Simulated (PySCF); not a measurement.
**C₄H₅BS: NMR shifts and electronic excitations**

Aim: predict the NMR shifts and electronic excitations of C₄H₅BS (`Bc1ccsc1`).

The runs use PySCF 2.14.0, with density-fitted response routines of our own; the level of theory stands in each step. All values are computed, except where a source is named. Atoms are numbered from 0 throughout.

### 1 Starting geometry

11 atoms, charge 0, multiplicity 1; geometry from: GFN2-xTB, normal-mode sample at 1000 K. It lies 2.25 eV above the xTB minimum.

Bonds of the start (Å): B0–C1 1.65, C1–C2 1.48, C2–C3 1.31, C3–S4 1.62, S4–C5 1.66, C5–C1 1.36, B0–H6 1.39, B0–H7 1.46, C2–H8 1.03, C3–H9 1.07, C5–H10 1.06.

### 2 NMR shieldings: PBE0/pcSseg-1

The job: settings as JSON, then the geometry in Å.

```
{"job": {"kind": "nmr", "xc": "PBE0", "basis": "pcSseg-1"}, "charge": 0, "multiplicity": 1}
B     -1.924580    -0.399545     0.149980
C     -0.400847     0.137040    -0.179064
C      0.630407    -0.786363     0.350895
C      1.786221    -0.208499     0.154662
S      1.812830     1.297373    -0.436657
C      0.148785     1.349787    -0.442633
H     -3.097656     0.282226     0.439039
H     -1.731610    -1.840947     0.031932
H      0.290370    -1.755852     0.468886
H      2.650587    -0.844196     0.158788
H     -0.377707     2.159162    -0.877405
```

Level: GIAO PBE0/pcSseg-1 NMR shielding, non-relativistic, gas phase.

The log of the run:

```text
coarse grid: 10160 points
cycle   1  E = -577.8805097483  dE =  1.090e+00  |g| = 3.728e-01  |ddm| = 3.289e+00
cycle   2  E = -577.8394532361  dE =  4.106e-02  |g| = 5.364e-01  |ddm| = 9.687e-01
cycle   3  E = -577.9171957166  dE = -7.774e-02  |g| = 6.599e-02  |ddm| = 6.647e-01
cycle   4  E = -577.9180389960  dE = -8.433e-04  |g| = 3.916e-02  |ddm| = 1.123e-01
cycle   5  E = -577.9184508212  dE = -4.118e-04  |g| = 6.012e-03  |ddm| = 4.642e-02
cycle   6  E = -577.9184592799  dE = -8.459e-06  |g| = 1.509e-03  |ddm| = 8.442e-03
final grid: 94648 points
cycle   7  E = -577.9556565385  dE = -1.999e-05  |g| = 8.914e-03  |ddm| = 2.968e-02
cycle   8  E = -577.9556291174  dE =  2.742e-05  |g| = 1.331e-02  |ddm| = 2.338e-02
cycle   9  E = -577.9556760175  dE = -4.690e-05  |g| = 1.442e-03  |ddm| = 1.592e-02
cycle  10  E = -577.9556765438  dE = -5.263e-07  |g| = 3.161e-04  |ddm| = 1.606e-03
cycle  11  E = -577.9556765683  dE = -2.444e-08  |g| = 5.949e-05  |ddm| = 3.666e-04
cycle  12  E = -577.9556765691  dE = -7.777e-10  |g| = 2.658e-05  |ddm| = 1.027e-04
converged SCF energy = -577.9556765691

GIAO shielding tensors (ppm)
atom      isotropic    diamagn.    paramagn.     s11        s22        s33       span
  0 B       17.948     194.105    -176.156    -32.547    -11.689     98.081    130.628
  1 C       15.258     257.142    -241.885    -65.240    -27.145    138.159    203.399
  2 C       35.383     255.985    -220.603    -47.949     21.496    132.602    180.550
  3 C       72.160     260.492    -188.333    -17.619     65.441    168.657    186.275
  4 S      313.668    1057.477    -743.809    162.359    371.683    406.963    244.604
  5 C       54.882     257.673    -202.792    -33.149     39.742    158.051    191.199
  6 H       21.589      25.026      -3.437     18.244     22.802     23.720      5.476
  7 H       21.770      26.233      -4.463     17.660     21.440     26.210      8.550
  8 H       23.873      34.774     -10.901     21.972     23.068     26.578      4.606
  9 H       25.075      30.078      -5.003     20.945     25.725     28.555      7.610
 10 H       24.529      31.610      -7.081     21.396     24.830     27.361      5.965
```

Wall time 22 s (1 thread, shared host).

Shifts follow as δ = σ(reference) − σ, with reference shieldings (ppm) from runs at the same level and on the same kind of geometry: 1H TMS 31.72, 13C TMS 186.9, 11B BF3·OEt2 100.1, 33S CS2 504. The references are single molecules in the gas phase. Each atom is listed at this fixed geometry, with no averaging over motion; a spectrum would average atoms that exchange fast.

```
atoms                                         environment  σ (ppm)  δ (ppm)
   C1                         substituted aromatic carbon     15.3    171.7
   C2                                         aromatic CH     35.4    151.5
   C5                 aromatic CH next to the ring sulfur     54.9    132.0
   C3                 aromatic CH next to the ring sulfur     72.2    114.8
   H6                     hydrogen on a boron bonded to C    21.59    10.13
   H7                     hydrogen on a boron bonded to C    21.77     9.95
   H8                          hydrogen on an aromatic CH    23.87     7.84
  H10  hydrogen on an aromatic CH next to the ring sulfur    24.53     7.19
   H9  hydrogen on an aromatic CH next to the ring sulfur    25.07     6.64
   B0                              boron bonded to C, 2 H     17.9     82.1
   S4                                aromatic ring sulfur      314      190
```

Charges from the same density, by scheme (e):

```csv
atoms,Mulliken,IAO,Hirshfeld,ESP fit
B0,0.24,0.02,0.15,0.12
C1,-0.34,-0.14,-0.10,-0.02
C2,-0.02,-0.18,-0.07,-0.13
C3,-0.27,-0.36,-0.10,-0.26
S4,0.32,0.46,0.16,0.13
C5,-0.24,-0.33,-0.08,-0.25
```

Mayer bond orders: B0–C1 1.01, C1–C2 1.22, C2–C3 1.62, C3–S4 1.19, S4–C5 1.20, C5–C1 1.53.

Ring of atoms C1, C2, C3, S4, C5: NICS(0) -10.8, NICS(1) -11.1, NICS(1)zz -28.6 ppm.

### 3 Ultraviolet spectrum: CAM-B3LYP/def2-SVPD

The job, as its differences from that of step 2:

```diff
@@ -1,2 +1,2 @@
-{"job": {"kind": "nmr", "xc": "PBE0", "basis": "pcSseg-1"}, "charge": 0, "multiplicity": 1}
+{"job": {"kind": "uv", "xc": "CAM-B3LYP", "basis": "def2-SVPD", "nstates": 5, "ntriplets": 2}, "charge": 0, "multiplicity": 1}
 B     -1.924580    -0.399545     0.149980
```

Level: TDDFT CAM-B3LYP/def2-SVPD, vertical, gas phase, core orbitals frozen in the response.

The log of the run:

```text
coarse grid: 10160 points
cycle   1  E = -577.9049770673  dE =  1.212e+00  |g| = 3.081e-01  |ddm| = 5.805e+00
cycle   2  E = -577.9128627036  dE = -7.886e-03  |g| = 2.963e-01  |ddm| = 1.247e+00
cycle   3  E = -577.9358674398  dE = -2.300e-02  |g| = 5.643e-02  |ddm| = 7.418e-01
cycle   4  E = -577.9367307987  dE = -8.634e-04  |g| = 2.271e-02  |ddm| = 1.595e-01
cycle   5  E = -577.9368850489  dE = -1.543e-04  |g| = 5.895e-03  |ddm| = 6.758e-02
cycle   6  E = -577.9368945373  dE = -9.488e-06  |g| = 1.236e-03  |ddm| = 1.276e-02
final grid: 94648 points
cycle   7  E = -578.0110661480  dE = -2.551e-05  |g| = 3.487e-03  |ddm| = 7.039e-02
cycle   8  E = -578.0110657266  dE =  4.214e-07  |g| = 3.813e-03  |ddm| = 1.405e-02
cycle   9  E = -578.0110694822  dE = -3.756e-06  |g| = 1.906e-04  |ddm| = 6.854e-03
cycle  10  E = -578.0110694895  dE = -7.356e-09  |g| = 1.576e-04  |ddm| = 8.094e-04
cycle  11  E = -578.0110694969  dE = -7.419e-09  |g| = 3.471e-05  |ddm| = 3.508e-04
cycle  12  E = -578.0110694974  dE = -4.488e-10  |g| = 9.720e-06  |ddm| = 1.119e-04
converged SCF energy = -578.0110694974

Static polarisability (au): isotropic 81.890, principal 52.734 80.829 112.107

Singlet excitations
state   eV       nm        f      main configurations
  1   4.6006    269.5   0.07550   H->L 0.72, H-2->L 0.16
  2   4.8572    255.3   0.03053   H-1->L 0.50, H-2->L 0.28, H->L 0.19
  3   5.0930    243.4   0.10981   H-2->L 0.51, H-1->L 0.39
  4   5.6858    218.1   0.05080   H-3->L 0.87
  5   6.4677    191.7   0.07570   H->L+1 0.81, H-1->L+1 0.09

Triplet excitations (Tamm-Dancoff, eV): 3.4915 4.1442
```

It took 28 s on 1 thread, shared host.

Frontier orbitals and where they lie:

```
orbital      eV                      atoms
 HOMO−3  -10.62  B0 29 %, C1 19 %, H6 19 %
 HOMO−2  -10.00  B0 35 %, H7 25 %, C1 18 %
 HOMO−1   -8.74  S4 36 %, C2 23 %, C1 14 %
   HOMO   -8.57  C5 28 %, C3 23 %, C1 20 %
   LUMO   -0.95  B0 46 %, C1 13 %, C5 12 %
 LUMO+1    1.04  S4 22 %, C3 21 %, C2 17 %
 LUMO+2    1.15  S4 50 %, B0 20 %, H10 7 %
```

With each of the 5 states as a Gaussian band of 0.4 eV half-width at 1/e, the curve within the window shown has maxima at 250 nm (ε 6,600), 192 nm (ε 3,100) L/(mol cm). Beyond the last state computed it falls off for lack of states. The curve at chosen wavelengths:

(nm, ε (L/mol/cm)): (183, 1748), (188, 2813), (193, 3090), (198, 2585), (203, 2032), (208, 1944), (213, 2241), (218, 2649), (223, 3106), (228, 3737), (233, 4585), (238, 5488), (243, 6194), (249, 6569), (254, 6487), (259, 6130), (264, 5581), (269, 4898), (274, 4130), (279, 3335), (284, 2572), (289, 1893), (294, 1332), (299, 897), (304, 581), (309, 362)

Further results of this job:

| property | computed |
| --- | --- |
| dipole moment (D) | 1.04 |
| polarisability (Å³) | 12.13 |
| HOMO–LUMO gap (eV) | 7.62 |
| −ε(HOMO) (eV) | 8.57 |

### 4 Summary of results

| quantity | value |
| --- | --- |
| 13C shifts against TMS (PBE0/pcSseg-1) | 171.7, 151.5, 132.0, 114.8 ppm |
| 1H shifts against TMS (PBE0/pcSseg-1) | 10.13, 9.95, 7.84, 7.19, 6.64 ppm |
| 11B shifts against BF3·OEt2 (PBE0/pcSseg-1) | 82.1 ppm |
| 33S shifts against CS2 (PBE0/pcSseg-1) | 190 ppm |
| lowest singlet (CAM-B3LYP/def2-SVPD) | 4.60 eV (269 nm), f = 0.075 |
| brightest single state of those computed | state 3, 5.09 eV, f = 0.110 |
| lowest triplet | 3.49 eV |

Shifts at one fixed geometry are not the observed spectrum, which averages over the motion. At PBE0/pcSseg-1: The widest tensor belongs to S4: span 245 ppm, with a paramagnetic part of -744 ppm. The lowest singlet, at 4.60 eV, is HOMO→LUMO 0.72, HOMO−2→LUMO 0.16 and is bright; of the 5 states computed, the strongest absorption comes from state 3 at 5.09 eV. The lowest triplet lies 1.11 eV below the lowest singlet (triplets in Tamm-Dancoff, singlets in full TDDFT).
